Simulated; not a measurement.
# Zn: candidate structures, part 4 of 4

Which of 2 starting structures gives the lowest energy for Zn? Each is relaxed alike.

DFT PBE, scalar-relativistic, plane waves, PAW.

## Step 8: The relaxation (candidate B)

input.yaml reads:

```yaml
crystal:
  lattice:
    - [-1.770440145, 1.770440145, 1.2665477013]
    - [1.770440145, -1.770440145, 1.2665477013]
    - [1.770440145, 1.770440145, -1.2665477013]
  atoms:
    - { symbol: Zn, position: [0.5, 0.5, 0.0] }
basis:
  ecutwfc: 420
kpoints:
  mp_grid: { grid: [26, 26, 26] }
hamiltonian:
  xc: pbe
scf:
  occupations: { method: gaussian, width: 0.1 }
output:
  forces: true
  stress: true
  eigenvalues: true
relax:
  adjacent_minimum: "off"
  f_tol: 0.01
  max_steps: 80
  cell: { stress_tol: 0.05 }
```

What it wrote:

```text
Warning: RAYON_NUM_THREADS=1 ignored (pool sized by the plan → 1); use --threads N
Engine: dft, aarch64-unknown-linux-gnu
Pseudopotentials: kind: paw
Pseudopotential: Zn, paw, valence charge 12, recommended cutoff 420 eV (normal), Zn.paw
Functional definition: PBE
  parameter kappa = 0.804
  parameter beta = 0.06672455060314922
  exchange = pbe_x(kappa = kappa, mu = beta*pi^2/3)
  correlation = pbe_c(beta = beta)
Crystal: 1 atoms, lattice volume = 15.880 Å³
Basis set: ecut = 420 eV, 325 PW (Γ), exchange–correlation on 40×40×40 points (8 copies of the dense FFT grid, shifted against one another)
Bands: 10, of which v1, the nominal top of the filled ones, is band 6 counted from 1 (5 counted from 0)
Symmetry: 16 space group operations
Space group: I4/mmm (ITA 139), of the structure as read, at distance tolerance 2.5e-5 Å
k-points: 1330 of 17576
Non-local potential: Zn, projectors of the file, l = 0: 2, l = 1: 2, l = 2: 3, l = 3: 1
PAW form: soft (Blöchl's): semilocal exchange-correlation on the pseudo side does not see the compensation charge
PAW one-centre angular grid: Zn, 590 points (default); XC on 64 Gauss nodes
Initial density: superposition of atomic densities (neutral atoms: chi_scale 0, normalization atom), corrected by the library's trained network
Initial wavefunctions: pseudopotential atomic-orbital guess
Functional: x = pbe(κ = 0.804, μ = 0.2195149727645171), c = pbe(β = 0.06672455060314922)
SCF iter   1: F=—  HF=-3319.002615 eV  |F-HF|=—  |Δ(HF+E_count)|=         —  Δρ=2.31e-3  dr2=5.83e-4  ethr=1.77e-3  ⟨swp⟩=4.8  Hψ=84878  notcnv=0
preconditioner: auto → none  [metal: Δε(μ)=0.015 eV  Ē_g=16.890 eV  σ=0.100 eV  W_gap=0.08  n_scr=4 (ndim 8)  ℏωp=32.3 eV  f_vac=0.000  D(μ)=0.30/eV (n_scr^D=0)  sad-step TF]
SCF iter   2: F=—  HF=-3319.002400 eV  |F-HF|=—  |Δ(HF+E_count)|=   2.15e-4  Δρ=1.64e-3  dr2=2.75e-4  ethr=4.86e-6  ⟨swp⟩=2.1  Hψ=31067  notcnv=0
SCF iter   3: F=—  HF=-3319.002287 eV  |F-HF|=—  |Δ(HF+E_count)|=   1.13e-4  Δρ=5.52e-4  dr2=4.25e-5  ethr=2.29e-6  ⟨swp⟩=2.0  Hψ=19855  notcnv=0
SCF iter   4: F=—  HF=-3319.002288 eV  |F-HF|=—  |Δ(HF+E_count)|=   5.56e-8  Δρ=2.58e-4  dr2=6.28e-6  ethr=3.55e-7  ⟨swp⟩=2.1  Hψ=20549  notcnv=0
SCF iter   5: F=—  HF=-3319.002286 eV  |F-HF|=—  |Δ(HF+E_count)|=   1.92e-6  Δρ=9.34e-5  dr2=8.57e-7  ethr=5.23e-8  ⟨swp⟩=2.7  Hψ=21074  notcnv=0
SCF iter   6: F=-3319.002285 eV  HF=-3319.002285 eV  |F-HF|=3.18e-9  |Δ(HF+E_count)|=   2.90e-7  Δρ=5.18e-6  dr2=2.65e-9  ethr=8.33e-10  ⟨swp⟩=3.3  Hψ=54434  notcnv=0
SCF 1 converged in 6 iterations: F = -3319.002285 eV  dr2 = 2.65e-9
relax step   1: F+E_penalty+E_count = -3319.00228534 eV  Δ(F+E_penalty+E_count) = +0.000e0 eV  max|allowed force component| = 0.000e0 eV/Å  Δτ_max = 0.0000 Å  P = -0.011 GPa  Ω = 15.880 Å³  (6 SCF iters, dr2 threshold 1.00e-7 eV, accepted)
Crystal: 1 atoms, lattice volume = 15.706 Å³
Basis set: ecut = 420 eV, 333 PW (Γ), exchange–correlation on 40×40×40 points (8 copies of the dense FFT grid, shifted against one another)
Initial density: handed on by an earlier stage of this run
Initial wavefunctions: those handed on with the density
iter 1 solved again at ethr=6.50e-7 eV; its pass at ethr=3.10e-3 eV (dr2=7.80e-5 eV) is discarded
SCF iter   1: F=—  HF=-3319.007877 eV  |F-HF|=—  |Δ(HF+E_count)|=         —  Δρ=6.90e-4  dr2=7.92e-5  ethr=6.50e-7  ⟨swp⟩=2.1  Hψ=130901  notcnv=0
preconditioner: auto → none  [metal: Δε(μ)=0.003 eV  Ē_g=16.957 eV  σ=0.100 eV  W_gap=0.02  n_scr=4 (ndim 8)  ℏωp=32.5 eV  f_vac=0.000  D(μ)=0.32/eV (n_scr^D=0)]
SCF iter   2: F=—  HF=-3319.007864 eV  |F-HF|=—  |Δ(HF+E_count)|=   1.26e-5  Δρ=5.19e-4  dr2=1.67e-5  ethr=6.50e-7  ⟨swp⟩=2.0  Hψ=19980  notcnv=0
SCF iter   3: F=—  HF=-3319.007860 eV  |F-HF|=—  |Δ(HF+E_count)|=   4.61e-6  Δρ=1.70e-4  dr2=4.18e-6  ethr=1.39e-7  ⟨swp⟩=2.0  Hψ=20139  notcnv=0
SCF iter   4: F=—  HF=-3319.007860 eV  |F-HF|=—  |Δ(HF+E_count)|=   7.21e-8  Δρ=6.58e-5  dr2=4.86e-7  ethr=3.49e-8  ⟨swp⟩=1.9  Hψ=18610  notcnv=0
SCF iter   5: F=-3319.007860 eV  HF=-3319.007860 eV  |F-HF|=3.17e-9  |Δ(HF+E_count)|=   1.09e-7  Δρ=1.39e-5  dr2=2.05e-8  ethr=8.33e-10  ⟨swp⟩=5.2  Hψ=69321  notcnv=0
SCF 2 converged in 5 iterations: F = -3319.007860 eV  dr2 = 2.05e-8
relax step   2: F+E_penalty+E_count = -3319.00785969 eV  Δ(F+E_penalty+E_count) = -5.574e-3 eV  max|allowed force component| = 0.000e0 eV/Å  Δτ_max = 0.0000 Å  P = +0.125 GPa  Ω = 15.706 Å³  energy of the carried Pulay correction = +1.252e-4 eV  (5 SCF iters, dr2 threshold 1.00e-7 eV, accepted)
Crystal: 1 atoms, lattice volume = 15.434 Å³
Basis set: ecut = 420 eV, 309 PW (Γ), exchange–correlation on 40×40×40 points (8 copies of the dense FFT grid, shifted against one another)
iter 1 solved again at ethr=2.55e-6 eV; its pass at ethr=3.10e-3 eV (dr2=3.06e-4 eV) is discarded
SCF iter   1: F=—  HF=-3319.012100 eV  |F-HF|=—  |Δ(HF+E_count)|=         —  Δρ=1.41e-3  dr2=3.07e-4  ethr=2.55e-6  ⟨swp⟩=2.4  Hψ=145947  notcnv=0
preconditioner: auto → none  [metal: Δε(μ)=0.009 eV  Ē_g=17.077 eV  σ=0.100 eV  W_gap=0.05  n_scr=4 (ndim 8)  ℏωp=32.7 eV  f_vac=0.000  D(μ)=0.21/eV (n_scr^D=0)]
SCF iter   2: F=—  HF=-3319.012087 eV  |F-HF|=—  |Δ(HF+E_count)|=   1.26e-5  Δρ=1.02e-3  dr2=7.58e-5  ethr=2.55e-6  ⟨swp⟩=2.6  Hψ=21735  notcnv=0
SCF iter   3: F=—  HF=-3319.012090 eV  |F-HF|=—  |Δ(HF+E_count)|=   2.52e-6  Δρ=3.49e-4  dr2=1.78e-5  ethr=6.32e-7  ⟨swp⟩=2.0  Hψ=20186  notcnv=0
SCF iter   4: F=—  HF=-3319.012086 eV  |F-HF|=—  |Δ(HF+E_count)|=   4.17e-6  Δρ=7.64e-5  dr2=4.23e-7  ethr=1.48e-7  ⟨swp⟩=2.0  Hψ=20402  notcnv=0
SCF iter   5: F=-3319.012086 eV  HF=-3319.012086 eV  |F-HF|=5.45e-10  |Δ(HF+E_count)|=   2.40e-8  Δρ=5.50e-6  dr2=2.49e-9  ethr=8.33e-10  ⟨swp⟩=6.9  Hψ=80880  notcnv=0
SCF 3 converged in 5 iterations: F = -3319.012086 eV  dr2 = 2.49e-9
relax step   3: F+E_penalty+E_count = -3319.01208565 eV  Δ(F+E_penalty+E_count) = -4.226e-3 eV  max|allowed force component| = 0.000e0 eV/Å  Δτ_max = 0.0000 Å  P = -0.065 GPa  Ω = 15.434 Å³  energy of the carried Pulay correction = +3.344e-4 eV  (5 SCF iters, dr2 threshold 1.00e-7 eV, accepted)
Crystal: 1 atoms, lattice volume = 15.531 Å³
iter 1 solved again at ethr=3.34e-7 eV; its pass at ethr=3.10e-3 eV (dr2=4.01e-5 eV) is discarded
SCF iter   1: F=—  HF=-3319.013211 eV  |F-HF|=—  |Δ(HF+E_count)|=         —  Δρ=4.65e-4  dr2=3.78e-5  ethr=3.34e-7  ⟨swp⟩=2.8  Hψ=138137  notcnv=0
preconditioner: auto → none  [metal: Δε(μ)=0.007 eV  Ē_g=17.050 eV  σ=0.100 eV  W_gap=0.04  n_scr=4 (ndim 8)  ℏωp=32.6 eV  f_vac=0.000  D(μ)=0.25/eV (n_scr^D=0)]
SCF iter   2: F=—  HF=-3319.013205 eV  |F-HF|=—  |Δ(HF+E_count)|=   6.01e-6  Δρ=3.30e-4  dr2=8.14e-6  ethr=3.15e-7  ⟨swp⟩=2.2  Hψ=20643  notcnv=0
SCF iter   3: F=—  HF=-3319.013204 eV  |F-HF|=—  |Δ(HF+E_count)|=   9.38e-7  Δρ=1.20e-4  dr2=2.23e-6  ethr=6.79e-8  ⟨swp⟩=2.0  Hψ=20358  notcnv=0
SCF iter   4: F=-3319.013204 eV  HF=-3319.013204 eV  |F-HF|=5.58e-9  |Δ(HF+E_count)|=   4.40e-7  Δρ=2.83e-5  dr2=5.40e-8  ethr=8.33e-10  ⟨swp⟩=5.2  Hψ=80050  notcnv=0
SCF 4 converged in 4 iterations: F = -3319.013204 eV  dr2 = 5.40e-8
relax step   4: F+E_penalty+E_count = -3319.01320381 eV  Δ(F+E_penalty+E_count) = -1.118e-3 eV  max|allowed force component| = 0.000e0 eV/Å  Δτ_max = 0.0000 Å  P = -0.159 GPa  Ω = 15.531 Å³  energy of the carried Pulay correction = +2.604e-4 eV  (4 SCF iters, dr2 threshold 1.00e-7 eV, accepted)
Crystal: 1 atoms, lattice volume = 15.506 Å³
iter 1 solved again at ethr=4.18e-8 eV; its pass at ethr=3.10e-3 eV (dr2=5.01e-6 eV) is discarded
SCF iter   1: F=—  HF=-3319.013240 eV  |F-HF|=—  |Δ(HF+E_count)|=         —  Δρ=1.93e-4  dr2=3.60e-6  ethr=4.18e-8  ⟨swp⟩=2.0  Hψ=123228  notcnv=0
preconditioner: auto → none  [metal: Δε(μ)=0.005 eV  Ē_g=17.057 eV  σ=0.100 eV  W_gap=0.03  n_scr=4 (ndim 8)  ℏωp=32.7 eV  f_vac=0.000  D(μ)=0.25/eV (n_scr^D=0)]
SCF iter   2: F=—  HF=-3319.013238 eV  |F-HF|=—  |Δ(HF+E_count)|=   2.06e-6  Δρ=5.96e-5  dr2=2.38e-7  ethr=3.00e-8  ⟨swp⟩=2.0  Hψ=20211  notcnv=0
SCF iter   3: F=-3319.013238 eV  HF=-3319.013238 eV  |F-HF|=5.75e-8  |Δ(HF+E_count)|=   3.27e-7  Δρ=2.99e-5  dr2=9.57e-8  ethr=8.33e-10  ⟨swp⟩=6.4  Hψ=76826  notcnv=0
SCF 5 converged in 3 iterations: F = -3319.013238 eV  dr2 = 9.57e-8
relax step   5: F+E_penalty+E_count = -3319.01323791 eV  Δ(F+E_penalty+E_count) = -3.410e-5 eV  max|allowed force component| = 0.000e0 eV/Å  Δτ_max = 0.0000 Å  P = -0.043 GPa  Ω = 15.506 Å³  energy of the carried Pulay correction = +2.783e-4 eV  (3 SCF iters, dr2 threshold 1.00e-7 eV, accepted)
Crystal: 1 atoms, lattice volume = 15.496 Å³
iter 1 solved again at ethr=8.83e-9 eV; its pass at ethr=3.10e-3 eV (dr2=1.06e-6 eV) is discarded
SCF iter   1: F=—  HF=-3319.013247 eV  |F-HF|=—  |Δ(HF+E_count)|=         —  Δρ=8.91e-5  dr2=8.32e-7  ethr=8.83e-9  ⟨swp⟩=2.0  Hψ=122924  notcnv=0
preconditioner: auto → none  [metal: Δε(μ)=0.004 eV  Ē_g=17.063 eV  σ=0.100 eV  W_gap=0.02  n_scr=4 (ndim 8)  ℏωp=32.7 eV  f_vac=0.000  D(μ)=0.25/eV (n_scr^D=0)]
SCF iter   2: F=—  HF=-3319.013246 eV  |F-HF|=—  |Δ(HF+E_count)|=   1.46e-6  Δρ=2.77e-5  dr2=4.58e-8  ethr=6.93e-9  ⟨swp⟩=2.0  Hψ=20060  notcnv=0
SCF iter   3: F=—  HF=-3319.013246 eV  |F-HF|=—  |Δ(HF+E_count)|=   6.86e-8  Δρ=1.52e-5  dr2=2.70e-8  ethr=6.20e-11  ⟨swp⟩=6.8  Hψ=79522  notcnv=0
SCF iter   4: F=-3319.013246 eV  HF=-3319.013246 eV  |F-HF|=8.28e-10  |Δ(HF+E_count)|=   9.32e-9  Δρ=3.41e-6  dr2=1.45e-9  ethr=6.20e-11  ⟨swp⟩=3.3  Hψ=52736  notcnv=0
SCF 6 converged in 4 iterations: F = -3319.013246 eV  dr2 = 1.45e-9
relax step   6: F+E_penalty+E_count = -3319.01324550 eV  Δ(F+E_penalty+E_count) = -7.587e-6 eV  max|allowed force component| = 0.000e0 eV/Å  Δτ_max = 0.0000 Å  P = -0.001 GPa  Ω = 15.496 Å³  energy of the carried Pulay correction = +2.847e-4 eV  (4 SCF iters, dr2 threshold 7.44e-9 eV, accepted)
Initial wavefunctions: pseudopotential atomic-orbital guess (no wavefunctions were taken with the density)
iter 1 solved again at ethr=1.17e-6 eV; its pass at ethr=3.10e-3 eV (dr2=1.40e-4 eV) is discarded
SCF iter   1: F=—  HF=-3319.012823 eV  |F-HF|=—  |Δ(HF+E_count)|=         —  Δρ=4.92e-4  dr2=9.83e-7  ethr=1.17e-6  ⟨swp⟩=2.1  Hψ=116825  notcnv=0
preconditioner: auto → none  [metal: Δε(μ)=0.004 eV  Ē_g=17.064 eV  σ=0.100 eV  W_gap=0.02  n_scr=4 (ndim 8)  ℏωp=32.7 eV  f_vac=0.000  D(μ)=0.25/eV (n_scr^D=0)]
SCF iter   2: F=—  HF=-3319.012919 eV  |F-HF|=—  |Δ(HF+E_count)|=   9.60e-5  Δρ=2.53e-4  dr2=5.29e-7  ethr=8.19e-9  ⟨swp⟩=2.0  Hψ=20562  notcnv=0
SCF iter   3: F=—  HF=-3319.012949 eV  |F-HF|=—  |Δ(HF+E_count)|=   3.07e-5  Δρ=7.62e-5  dr2=2.38e-7  ethr=4.41e-9  ⟨swp⟩=2.0  Hψ=21231  notcnv=0
SCF iter   4: F=—  HF=-3319.012951 eV  |F-HF|=—  |Δ(HF+E_count)|=   1.54e-6  Δρ=1.16e-5  dr2=8.55e-10  ethr=1.98e-9  ⟨swp⟩=2.0  Hψ=20314  notcnv=0
SCF iter   5: F=-3319.012951 eV  HF=-3319.012951 eV  |F-HF|=4.55e-13  |Δ(HF+E_count)|=   7.10e-8  Δρ=1.86e-7  dr2=4.73e-12  ethr=1.00e-12  ⟨swp⟩=4.7  Hψ=61034  notcnv=0
SCF 7 converged in 5 iterations: F = -3319.012951 eV  dr2 = 4.73e-12
relax step   7: F+E_penalty+E_count = -3319.01295095 eV  Δ(F+E_penalty+E_count) = +2.946e-4 eV  max|allowed force component| = 0.000e0 eV/Å  Δτ_max = 0.0000 Å  P = -0.016 GPa  Ω = 15.496 Å³  stress off target by 1.90e-2 GPa  SCF on the basis re-selected at this cell (its energy is not comparable with the rows above)  (5 SCF iters)
basis re-selected at this cell: Δ(F+E_penalty+E_count) = +2.946e-4 eV, ΔP = -0.015 GPa vs the last step (what re-selecting the basis moved, of the pressure what is left beyond the Pulay correction that the steps carried, after the strain that the cell walked since its last selection, with what the two solves' SCF thresholds leave and, on support functions, any second-order correction that the steps lacked; it is no measure of the basis error at this ecutwfc). This SCF's stress stands 1.90e-2 GPa from its target on what of the cell is left free (relax.cell.stress_tol is 5.00e-2 GPa) and its largest allowed force component is 0.00e0 eV/Å (relax.f_tol is 1.00e-2 eV/Å): within both
SCF converged after 5 iterations
Free energy (F): -3319.012951 eV
Harris-Foulkes:  -3319.012951 eV  (|F-HF|=4.55e-13)
Internal energy: -3319.011685 eV  (E = F + TS)
E sigma→0 (E₀):  -3319.012318 eV
Entropy (-TS):   -0.001266 eV (-1.266 meV/atom)
Fermi energy:    10.650827 eV
--- Per-component energies (eV) ---
  E_band       = 45.893443
  E_kinetic    = 130.900411
  E_local      = -1551.909218  (includes V_loc(G=0)·N_el)
  E_nonlocal   = 610.483561
  E_hartree    = 650.267832
  E_xc         = -137.670114
  E_vxc        = -52.543156  (∫ρ·V_xc dr)
  E_paw        = -1824.698095  (= ΣΔE_a)
  E_vpaw       = -391.573496  (= ΣTr[D̂ρ^β])
  E_aug_tail   = -0.000366  (compensation charges beyond the density's cutoff)
  E_ewald      = -1196.385697
  E_smearing   = -0.001266  (= −TS)
  E_closure    = 0.000000  (closes the sum)
  Σ components = -3319.012951   (vs F -3319.012951, Δ=0.00e0)
--- Forces (eV/Å), atoms counted from 1 ---
  atom   1  Zn     0.00000000     0.00000000    -0.00000000
  max |Σ_I F_I| component: 3.07e-29 eV/Å
--- Stress (GPa, compression-positive) ---
       -0.014397      -0.000000      -0.000000
       -0.000000      -0.014397       0.000000
       -0.000000       0.000000      -0.018987
  P = ⅓ Tr σ = -0.0159 GPa (-0.159 kbar)
--- Band table (eV; the first three rows and the last of 1330) ---
  k-point 0: bands = ["0.5126", "2.8084", "3.1066", "3.3845", "3.3845", "3.6885", "25.2554", "25.2554", "28.0236", "29.7390"]
  k-point 1: bands = ["0.5506", "2.8125", "3.1043", "3.3829", "3.3914", "3.6852", "24.4596", "25.3002", "28.4517", "30.1688"]
  k-point 2: bands = ["0.6635", "2.8251", "3.0980", "3.3781", "3.4114", "3.6752", "22.9736", "25.4338", "28.8131", "31.4631"]
  k-point 1329: bands = ["2.4036", "2.5410", "3.8267", "3.8267", "3.8826", "12.5386", "12.5386", "14.9341", "17.3944", "21.8545"]
--- Relaxed structure (6 steps of the walk, 6 accepted, 1 SCFs on fresh bases) ---
  F+E_penalty+E_count = -3319.01295095 eV   max|allowed force component| = 0.000e0 eV/Å   (the final SCF, on the basis selected at the relaxed cell)
  cell:  # Å, volume = 15.4964 Å³
    - [-1.7219857165925878, 1.7219857165925878, 1.3065044780693107]
    - [1.7219857165925878, -1.7219857165925878, 1.3065044780693107]
    - [1.7219857165925878, 1.7219857165925878, -1.3065044780693107]
  atoms:
    - { symbol: Zn, position: [0.5, 0.5, 5.56529576406529e-34] }
```

Run time: 1.7 min. Hardware: 1 thread of an Arm CPU, shared host; peak memory 0.55 GiB.

Relaxation path:

| step | energy from step 1 (eV/cell) | largest force component (eV/Å) | pressure (GPa) | volume (Å³) |
| --- | --- | --- | --- | --- |
| 1 | 0.0000 | 0.0000 | -0.01 | 15.88 |
| 2 | -0.0056 | 0.0000 | 0.13 | 15.71 |
| 3 | -0.0098 | 0.0000 | -0.06 | 15.43 |
| 4 | -0.0109 | 0.0000 | -0.16 | 15.53 |
| 5 | -0.0110 | 0.0000 | -0.04 | 15.51 |
| 6 | -0.0110 | 0.0000 | 0.00 | 15.50 |
| 7 | -0.0107 | 0.0000 | -0.02 | 15.50 |

Step 1 is the start. Step 7 repeats the geometry before it on a plane-wave basis chosen anew for that cell, so its energy need not be comparable with the rows above.

Lengths and angles in the start's conventional setting:

|  | before | after | change |
| --- | --- | --- | --- |
| a (Å) | 3.541 | 3.444 | -2.7 % |
| b (Å) | 3.541 | 3.444 | -2.7 % |
| c (Å) | 2.533 | 2.613 | +3.2 % |
| volume (Å³/atom) | 15.88 | 15.50 | -2.4 % |
| shortest distance (Å) | 2.533 | 2.613 | +3.2 % |
| space group (0.01 Å) | I4/mmm | I4/mmm | same |

Forces and stress were held to the start's 16 operations: a distortion of lower symmetry was not tested.

## Step 9: Ranking

What follows sums up all 4 parts. Changes of volume or cell count from the first structure of part 1.

| candidate | start | space group at the end | atoms | volume (Å³/atom) | energy above the lowest (meV/atom) | gap on the mesh (eV) |
| --- | --- | --- | --- | --- | --- | --- |
| A | dhcp type (P6_3/mmc, No. 194) | P6_3/mmc | 4 | 15.36 | 0.0 | 0.00 |
| B | alpha-gallium type (Cmce, No. 64) | I4/mmm | 1 | 15.50 | 13.3 | 0.00 |

A (P6_3/mmc) is lowest, 13 meV/atom under B. Other structures, not tried here, may lie lower. Candidate B ended in another space group than at the start: Cmce to I4/mmm.
